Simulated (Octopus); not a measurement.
# SnH2BrCl (SMILES [Cl][SnH2][Br]), step by step, part 4 of 4

Octopus 16.4. The steps go on from the part before.

**5. The doublet cation: energy and gradient at UPBE (scalar, in the pseudopotentials, pseudodojo_pbe potentials, box margin 5 angstrom, extra states 0, grid spacing 0.221 angstrom, mix field default) (run 6)**

Run with:

```bash
$ OMP_NUM_THREADS=1 octopus > gs.log
```

What it wrote:

```text
Version                : 16.4
************************** Calculation Mode **************************
Input: [CalculationMode = gs]
Input: [SpinComponents = polarized]
******************************* Space ********************************
Octopus will run in 3 dimension(s).
Octopus will treat the system as periodic in 0 dimension(s).
Input: [AllElectronType = no]
Input: [PseudopotentialSet = pseudodojo_pbe]
Reading Coordinates from Coordinates block
****************************** Species *******************************
  Species 'Cl'
    type             : pseudopotential
    file format      : UPF2
    valence charge   : 7.0
    atomic number    :  17
    form on file     : kleinman-bylander
    lmax             : 2
    llocal           : -1
    projectors per l : 2
    total projectors : 6
    application form : kleinman-bylander
    orbitals         :  4
    bound orbitals   :  4
  Species 'Sn'
    type             : pseudopotential
    file format      : UPF2
    valence charge   : 14.0
    atomic number    :  50
    form on file     : kleinman-bylander
    lmax             : 2
    llocal           : -1
    projectors per l : 2
    total projectors : 6
    application form : kleinman-bylander
    orbitals         :  9
    bound orbitals   :  9
  Species 'Br'
    type             : pseudopotential
    file format      : UPF2
    valence charge   : 7.0
    atomic number    :  35
    form on file     : kleinman-bylander
    lmax             : 2
    llocal           : -1
    projectors per l : 2
    total projectors : 6
    application form : kleinman-bylander
    orbitals         :  4
    bound orbitals   :  4
  Species 'H'
    type             : pseudopotential
    file format      : UPF2
    valence charge   : 1.0
    atomic number    :   1
    form on file     : kleinman-bylander
    lmax             : 1
    llocal           : -1
    projectors per l : 2
    total projectors : 4
    application form : kleinman-bylander
    orbitals         :  1
    bound orbitals   :  1
***************************** Symmetries *****************************
Symmetry elements : (sigma)
Symmetry group    : Cs
Input: [CurvMethod = curv_affine]
Input: [DerivativesStencil = stencil_star]
Input: [SmearingFunction = semiconducting]
Input: [SymmetrizeDensity = no]
******************************* States *******************************
Total electronic charge  =       29.000
Number of states         =       15
States block-size        =        4
************************** Parallelization ***************************
Info: Octopus will run in *serial*
******************************** Grid ********************************
Simulation Box:
  Type = minimum
  Radius  [A] =   5.000
Main mesh:
  Spacing [A] = ( 0.221, 0.221, 0.221)    volume/point [A^3] =      0.01079
  # inner mesh =     100325
  # total mesh =     141626
  Grid Cutoff [eV] =   769.906690    Grid Cutoff [Ry] =    56.587103
Input: [StatesPack = yes]
Input: [StatesOrthogonalization = cholesky_serial]
Info: the XCFunctional has been selected to match the pseudopotentials
      used in the calculation.
**************************** Theory Level ****************************
Input: [TheoryLevel = kohn_sham]
Exchange-correlation:
  Exchange
    Perdew, Burke & Ernzerhof (GGA)
  Correlation
    Perdew, Burke & Ernzerhof (GGA)
****************************** Hartree *******************************
Input: [DressedOrbitals = no]
The chosen Poisson solver is 'interpolating scaling functions'
Input: [FilterPotentials = filter_TS]
Info: Pseudopotential for Cl
  Radii for localized parts:
    local part     =  1.2 A
    non-local part =  1.4 A
    orbitals       =  4.2 A
Info: Pseudopotential for Sn
  Radii for localized parts:
    local part     =  1.3 A
    non-local part =  1.7 A
    orbitals       =  6.2 A
Info: Pseudopotential for Br
  Radii for localized parts:
    local part     =  1.2 A
    non-local part =  1.5 A
    orbitals       =  4.5 A
Info: Pseudopotential for H
  Radii for localized parts:
    local part     =  1.0 A
    non-local part =  0.8 A
    orbitals       =  4.6 A
Input: [RelativisticCorrection = non_relativistic]
Input: [DFTULevel = dft_u_none]
Input: [MagneticConstrain = 0]
****************** Approximate memory requirements *******************
Mesh
  global  :       1.1 MiB
  local   :       4.3 MiB
  total   :       5.4 MiB
States
  real    :      32.4 MiB (par_kpoints + par_states + par_domains)
  complex :      64.8 MiB (par_kpoints + par_states + par_domains)
Info: Generating external potential
      done.
Input: [InteractionTiming = timing_exact]
Info: Octopus initialization completed.
Info: Starting calculation mode.
Info: Allocating ground state wave-functions
      Block       1 contains       4 states:       1 -       4
      Block       2 contains       4 states:       5 -       8
      Block       3 contains       4 states:       9 -      12
      Block       4 contains       3 states:      13 -      15
Info: Ground-state allocation done.
**************************** Eigensolver *****************************
Input: [Eigensolver = cg]
Input: [Preconditioner = pre_filter]
Input: [PreconditionerFilterFactor = 0.5000]
Input: [SubspaceDiagonalization = standard]
Input: [MixField = potential] (what to mix during SCF cycles)
Input: [MixingScheme = broyden]
Info: Mixing uses    4 steps and restarts after   20 steps.
Input: [LCAOStart = lcao_states]
Input: [LCAOScaleFactor = 1.000]
Input: [LCAOMaximumOrbitalRadius = 10.58 A]
Info: Double-precision storage for    10 extra orbitals will be allocated.
Input: [GuessMagnetDensity = ferromagnetic]
Info: Unnormalized total charge =     30.091004
Info: Renormalized total charge =     29.000000
Total Magnetic Moment:
 mz =   5.857219
Local Magnetic Moments (sphere radius [A] =   0.848):
 Ion                    mz
   1        Cl       0.457928
   2        Sn       0.150884
   3        Br       0.307724
   4         H       0.621723
   5         H       0.622019
Info: Setting up Hamiltonian.
Info: Performing initial LCAO calculation with     19 orbitals.
Info: Getting Hamiltonian matrix elements.
Eigenvalues [eV]
 #st  Spin   Eigenvalue      Occupation
   1   up   -39.480863       1.000000
   1   dn   -39.235505       1.000000
   2   up   -39.402429       1.000000
   2   dn   -39.155493       1.000000
   3   up   -39.027982       1.000000
   3   dn   -38.772159       1.000000
   4   up   -38.965247       1.000000
   4   dn   -38.720857       1.000000
   5   up   -38.925437       1.000000
   5   dn   -38.680708       1.000000
   6   up   -29.953364       1.000000
   6   dn   -28.920325       1.000000
   7   up   -28.495060       1.000000
   7   dn   -27.616026       1.000000
   8   up   -22.015136       1.000000
   8   dn   -20.480611       1.000000
   9   up   -17.877153       1.000000
   9   dn   -16.617394       1.000000
  10   up   -17.585129       1.000000
  10   dn   -16.096663       1.000000
  11   up   -17.235008       1.000000
  11   dn   -16.038126       1.000000
  12   up   -16.537481       1.000000
  12   dn   -14.941194       1.000000
  13   up   -16.411423       1.000000
  13   dn   -14.655800       1.000000
  14   up   -15.286820       1.000000
  14   dn   -14.410362       1.000000
  15   up   -15.197355       1.000000
  15   dn   -12.932494       0.000000
Info: Ground-state restart information will be written to 'restart/gs'.
Info: SCF using real wavefunctions.
Info: Starting SCF iteration.
*********************** SCF CYCLE ITER #    1 ************************
 etot  = -3.22816375E+03 abs_ev   =  7.49E+00 rel_ev   =  9.81E-03
 ediff =        1.19E+02 abs_dens =  5.78E+00 rel_dens =  1.99E-01
Converged eigenvectors: 0
#  State  Spin  Eigenvalue [eV]  Occupation    Error
      1    up      -39.611717    1.000000   ( 2.9E-02)
      2    up      -39.509371    1.000000   ( 2.8E-02)
      1    dn      -39.379920    1.000000   ( 3.1E-02)
      2    dn      -39.280686    1.000000   ( 1.7E-02)
      3    up      -39.078821    1.000000   ( 1.2E-02)
      4    up      -39.014749    1.000000   ( 1.2E-02)
      5    up      -38.974582    1.000000   ( 1.2E-02)
      3    dn      -38.830807    1.000000   ( 1.2E-02)
  [output of 12 eigenvalues skipped: maximum error = 5.4E-02]
     12    up      -16.844612    1.000000   ( 3.3E-02)
     13    up      -16.743901    1.000000   ( 3.4E-02)
     10    dn      -16.436007    1.000000   ( 3.8E-02)
     11    dn      -16.350026    1.000000   ( 3.7E-02)
     14    up      -15.494198    1.000000   ( 2.8E-02)
     15    up      -15.411709    1.000000   ( 2.7E-02)
     12    dn      -15.361059    1.000000   ( 4.4E-02)
     13    dn      -14.992694    1.000000   ( 3.5E-02)
     14    dn      -14.598950    1.000000   ( 2.4E-02)
     15    dn      -13.665087    0.000000   ( 5.6E-02)
                                                                   ^
Total Magnetic Moment:
 mz =   1.000000
Local Magnetic Moments (sphere radius [A] =   0.848):
 Ion                    mz
   1        Cl       0.015106
   2        Sn      -0.026879
   3        Br       0.087237
   4         H       0.297718
   5         H       0.297507
*********************** SCF CYCLE ITER #    2 ************************
 etot  = -3.14920982E+03 abs_ev   =  5.54E+01 rel_ev   =  7.81E-02
 ediff =        2.90E+00 abs_dens =  2.58E+00 rel_dens =  8.90E-02
Converged eigenvectors: 0
#  State  Spin  Eigenvalue [eV]  Occupation    Error
      1    dn      -36.843183    1.000000   ( 7.8E-03)
      2    dn      -36.720546    1.000000   ( 7.5E-03)
      1    up      -36.701434    1.000000   ( 6.0E-03)
      2    up      -36.555148    1.000000   ( 6.9E-03)
      3    dn      -36.329777    1.000000   ( 9.5E-03)
      4    dn      -36.258452    1.000000   ( 1.4E-02)
      5    dn      -36.227360    1.000000   ( 7.7E-03)
      3    up      -36.182422    1.000000   ( 5.5E-03)
  [output of 12 eigenvalues skipped: maximum error = 6.3E-02]
     10    up      -15.812984    1.000000   ( 2.2E-02)
     11    up      -15.658157    1.000000   ( 2.2E-02)
     12    dn      -14.449805    1.000000   ( 2.7E-02)
     13    dn      -14.299158    1.000000   ( 2.2E-02)
     12    up      -14.233081    1.000000   ( 8.4E-03)
     14    dn      -14.136527    1.000000   ( 1.2E-02)
     13    up      -14.068359    1.000000   ( 1.1E-02)
     14    up      -13.978422    1.000000   ( 1.1E-02)
     15    dn      -13.860122    1.000000   ( 2.2E-02)
     15    up      -13.810153    0.000000   ( 9.6E-03)
                                                                     ^
Total Magnetic Moment:
 mz =  -1.000000
Local Magnetic Moments (sphere radius [A] =   0.848):
 Ion                    mz
   1        Cl      -0.197288
   2        Sn      -0.002510
   3        Br      -0.192182
   4         H       0.052361
   5         H       0.052275
[eigenvalue tables of the cycles between left out]
*********************** SCF CYCLE ITER #    3 ************************
 etot  = -3.10406676E+03 abs_ev   =  2.36E+01 rel_ev   =  3.45E-02
 ediff =        1.66E+00 abs_dens =  8.78E-01 rel_dens =  3.03E-02
*********************** SCF CYCLE ITER #    4 ************************
 etot  = -3.04881400E+03 abs_ev   =  2.44E+01 rel_ev   =  3.69E-02
 ediff =        2.03E+00 abs_dens =  2.11E+00 rel_dens =  7.29E-02
*********************** SCF CYCLE ITER #    5 ************************
 etot  = -3.03489744E+03 abs_ev   =  7.85E+00 rel_ev   =  1.20E-02
 ediff =        5.11E-01 abs_dens =  3.98E-01 rel_dens =  1.37E-02
*********************** SCF CYCLE ITER #    6 ************************
 etot  = -3.03980581E+03 abs_ev   =  6.08E-01 rel_ev   =  9.31E-04
 ediff =        1.80E-01 abs_dens =  9.20E-01 rel_dens =  3.17E-02
*********************** SCF CYCLE ITER #    7 ************************
 etot  = -3.05735637E+03 abs_ev   =  6.67E+00 rel_ev   =  1.01E-02
 ediff =        6.45E-01 abs_dens =  6.90E-01 rel_dens =  2.38E-02
*********************** SCF CYCLE ITER #    8 ************************
 etot  = -3.05230606E+03 abs_ev   =  3.65E+00 rel_ev   =  5.57E-03
 ediff =        1.86E-01 abs_dens =  3.64E-01 rel_dens =  1.25E-02
*********************** SCF CYCLE ITER #    9 ************************
 etot  = -3.04099229E+03 abs_ev   =  9.80E-01 rel_ev   =  1.50E-03
 ediff =        4.16E-01 abs_dens =  1.37E+00 rel_dens =  4.72E-02
*********************** SCF CYCLE ITER #   10 ************************
 etot  = -3.04261248E+03 abs_ev   =  4.94E-01 rel_ev   =  7.55E-04
 ediff =        5.95E-02 abs_dens =  1.78E-01 rel_dens =  6.15E-03
*********************** SCF CYCLE ITER #   11 ************************
 etot  = -3.04520258E+03 abs_ev   =  1.09E-01 rel_ev   =  1.66E-04
 ediff =        9.52E-02 abs_dens =  3.90E-01 rel_dens =  1.34E-02
*********************** SCF CYCLE ITER #   12 ************************
 etot  = -3.04757751E+03 abs_ev   =  1.75E-01 rel_ev   =  2.66E-04
 ediff =        8.73E-02 abs_dens =  3.08E-01 rel_dens =  1.06E-02
[... 16 further cycles ...]
*********************** SCF CYCLE ITER #   29 ************************
 etot  = -3.04783035E+03 abs_ev   =  1.45E-04 rel_ev   =  2.21E-07
 ediff =        1.65E-06 abs_dens =  5.24E-04 rel_dens =  1.81E-05
*********************** SCF CYCLE ITER #   30 ************************
 etot  = -3.04783201E+03 abs_ev   =  7.37E-04 rel_ev   =  1.12E-06
 ediff =        6.10E-05 abs_dens =  5.70E-04 rel_dens =  1.96E-05
*********************** SCF CYCLE ITER #   31 ************************
 etot  = -3.04783297E+03 abs_ev   =  1.36E-04 rel_ev   =  2.08E-07
 ediff =        3.54E-05 abs_dens =  2.22E-04 rel_dens =  7.66E-06
*********************** SCF CYCLE ITER #   32 ************************
 etot  = -3.04783320E+03 abs_ev   =  9.57E-05 rel_ev   =  1.46E-07
 ediff =        8.19E-06 abs_dens =  7.17E-05 rel_dens =  2.47E-06
*********************** SCF CYCLE ITER #   33 ************************
 etot  = -3.04783274E+03 abs_ev   =  8.24E-05 rel_ev   =  1.26E-07
 ediff =        1.66E-05 abs_dens =  2.11E-04 rel_dens =  7.26E-06
*********************** SCF CYCLE ITER #   34 ************************
 etot  = -3.04783304E+03 abs_ev   =  3.89E-05 rel_ev   =  5.93E-08
 ediff =        1.11E-05 abs_dens =  3.51E-05 rel_dens =  1.21E-06
*********************** SCF CYCLE ITER #   35 ************************
 etot  = -3.04783397E+03 abs_ev   =  2.04E-05 rel_ev   =  3.11E-08
 ediff =        3.40E-05 abs_dens =  1.32E-04 rel_dens =  4.54E-06
*********************** SCF CYCLE ITER #   36 ************************
 etot  = -3.04783382E+03 abs_ev   =  1.94E-05 rel_ev   =  2.95E-08
 ediff =        5.59E-06 abs_dens =  3.58E-05 rel_dens =  1.24E-06
*********************** SCF CYCLE ITER #   37 ************************
 etot  = -3.04783319E+03 abs_ev   =  7.08E-05 rel_ev   =  1.08E-07
 ediff =        2.31E-05 abs_dens =  8.99E-05 rel_dens =  3.10E-06
*********************** SCF CYCLE ITER #   38 ************************
 etot  = -3.04783345E+03 abs_ev   =  1.56E-05 rel_ev   =  2.38E-08
 ediff =        9.61E-06 abs_dens =  6.25E-05 rel_dens =  2.16E-06
*********************** SCF CYCLE ITER #   39 ************************
 etot  = -3.04783345E+03 abs_ev   =  1.34E-06 rel_ev   =  2.04E-09
 ediff =        1.48E-07 abs_dens =  8.62E-06 rel_dens =  2.97E-07
Converged eigenvectors: 8
#  State  Spin  Eigenvalue [eV]  Occupation    Error
      1    dn      -33.353291    1.000000   ( 3.8E-08)
      1    up      -33.345054    1.000000   ( 2.8E-08)
      2    dn      -33.206647    1.000000   ( 4.6E-08)
      2    up      -33.202641    1.000000   ( 3.1E-08)
      3    dn      -32.873728    1.000000   ( 3.1E-07)
      3    up      -32.871808    1.000000   ( 7.3E-08)
      4    dn      -32.789276    1.000000   ( 9.1E-08)
      4    up      -32.786818    1.000000   ( 9.1E-08)
  [output of 12 eigenvalues skipped: maximum error = 2.2E-06]
     10    up      -14.798995    1.000000   ( 5.6E-08)
     11    up      -14.737554    1.000000   ( 4.1E-08)
     12    dn      -13.918427    1.000000   ( 9.0E-07)
     13    dn      -13.559525    1.000000   ( 5.8E-07)
     14    dn      -13.458527    1.000000   ( 1.4E-07)
     12    up      -13.308114    1.000000   ( 3.4E-08)
     15    dn      -13.251012    1.000000   ( 3.4E-07)
     13    up      -13.199301    1.000000   ( 5.5E-08)
     14    up      -13.099439    1.000000   ( 5.1E-08)
     15    up      -12.909762    0.000000   ( 2.5E-07)
                                                                    ^
Total Magnetic Moment:
 mz =  -1.000000
Local Magnetic Moments (sphere radius [A] =   0.848):
 Ion                    mz
   1        Cl      -0.142165
   2        Sn      -0.005645
   3        Br      -0.164283
   4         H      -0.096869
   5         H      -0.097740
*********************** SCF CYCLE ITER #   40 ************************
 etot  = -3.04783342E+03 abs_ev   =  1.24E-05 rel_ev   =  1.89E-08
 ediff =        1.38E-06 abs_dens =  5.55E-06 rel_dens =  1.91E-07
Converged eigenvectors: 11
#  State  Spin  Eigenvalue [eV]  Occupation    Error
      1    dn      -33.353291    1.000000   ( 2.5E-08)
      1    up      -33.345054    1.000000   ( 1.9E-08)
      2    dn      -33.206646    1.000000   ( 3.2E-08)
      2    up      -33.202640    1.000000   ( 1.7E-08)
      3    dn      -32.873727    1.000000   ( 6.4E-08)
      3    up      -32.871808    1.000000   ( 6.9E-08)
      4    dn      -32.789276    1.000000   ( 8.9E-08)
      4    up      -32.786817    1.000000   ( 8.9E-08)
  [output of 12 eigenvalues skipped: maximum error = 2.1E-06]
     10    up      -14.798994    1.000000   ( 6.8E-08)
     11    up      -14.737554    1.000000   ( 4.0E-08)
     12    dn      -13.918426    1.000000   ( 5.0E-07)
     13    dn      -13.559525    1.000000   ( 3.5E-07)
     14    dn      -13.458527    1.000000   ( 1.3E-07)
     12    up      -13.308113    1.000000   ( 3.4E-08)
     15    dn      -13.251012    1.000000   ( 3.1E-07)
     13    up      -13.199301    1.000000   ( 8.1E-08)
     14    up      -13.099438    1.000000   ( 4.5E-08)
     15    up      -12.909762    0.000000   ( 1.9E-07)
                                                                    ^
Total Magnetic Moment:
 mz =  -1.000000
Local Magnetic Moments (sphere radius [A] =   0.848):
 Ion                    mz
   1        Cl      -0.142165
   2        Sn      -0.005645
   3        Br      -0.164283
   4         H      -0.096869
   5         H      -0.097740
Info: SCF converged in   40 iterations
** Warning:
**   Some of the states are not fully converged!
Info: Number of matrix-vector products:      15433
Octopus emitted 1 warning.
```

Run time: 2.2 min. Hardware: 1 thread of Intel Xeon Platinum 8259CL at 2.50GHz (Skylake/Cascade Lake), shared host; peak memory 0.15 GiB.

**6. Overview of the runs**

```tsv
run	level	stencil order	grid spacing	partner	energy (Eh)	dipole moment (D)	HOMO energy (eV)	wall time
1	PBE (scalar, in the pseudopotentials, pseudodojo_pbe potentials, box margin 4 angstrom, extra states 0, grid spacing 0.17 angstrom, mix field default)	3	0.17	base	-112.296725	2.23	-7.23	43 s
2	PBE (scalar, in the pseudopotentials, pseudodojo_pbe potentials, box margin 4 angstrom, extra states 0, grid spacing 0.17 angstrom, mix field default)	4	0.17	base	-112.201285	2.24	-7.23	45 s
3	PBE (scalar, in the pseudopotentials, pseudodojo_pbe potentials, box margin 4 angstrom, extra states 0, grid spacing 0.17 angstrom, mix field default)	6	0.17	base	-112.163463	2.24	-7.23	50 s
4	PBE (scalar, in the pseudopotentials, pseudodojo_pbe potentials, box margin 4 angstrom, extra states 0, grid spacing 0.170025 angstrom, mix field default)	8	0.170025	base	-112.157628	2.24	-7.23	59 s
5	PBE (scalar, in the pseudopotentials, pseudodojo_pbe potentials, box margin 5 angstrom, extra states 0, grid spacing 0.221 angstrom, mix field default)	4	0.221	base	-112.377963	2.25	-7.27	28 s
6	UPBE (scalar, in the pseudopotentials, pseudodojo_pbe potentials, box margin 5 angstrom, extra states 0, grid spacing 0.221 angstrom, mix field default)	4	0.221	cation	-112.005812	–	-13.10	2.2 min
```

Convergence of the total energy of singlet SnH2BrCl with the stencil order, against the last point:

```tsv
stencil order	from the last (mEh)	wall time
3	-139.097	43 s
4	-43.657	45 s
6	-5.835	50 s
8	+0.000	59 s
```

Convergence of the dipole moment of singlet SnH2BrCl with the stencil order, against the last point:

```tsv
stencil order	from the last (D)	wall time
3	-0.0112	43 s
4	-0.0035	45 s
6	-0.0004	50 s
8	+0.0000	59 s
```

**7. Results**

This closing draws on all 4 parts.

| quantity | value |
| --- | --- |
| doublet cation: total energy | -112.00581 Eh |
| doublet cation: HOMO energy (highest over α and β) | -13.10 eV |
| vertical ionisation energy (to the doublet cation) | 10.127 eV |

What this shows: For the total energy of singlet SnH2BrCl to stay within 10 mEh of the last point, 6 is the first point of the series from which all later ones do (50 s against 59 s). For the dipole moment of singlet SnH2BrCl to stay within 0.01 D of the last point, 4 is the first point of the series from which all later ones do (45 s against 59 s). All runs together took 6 min, the longest 2.2 min.
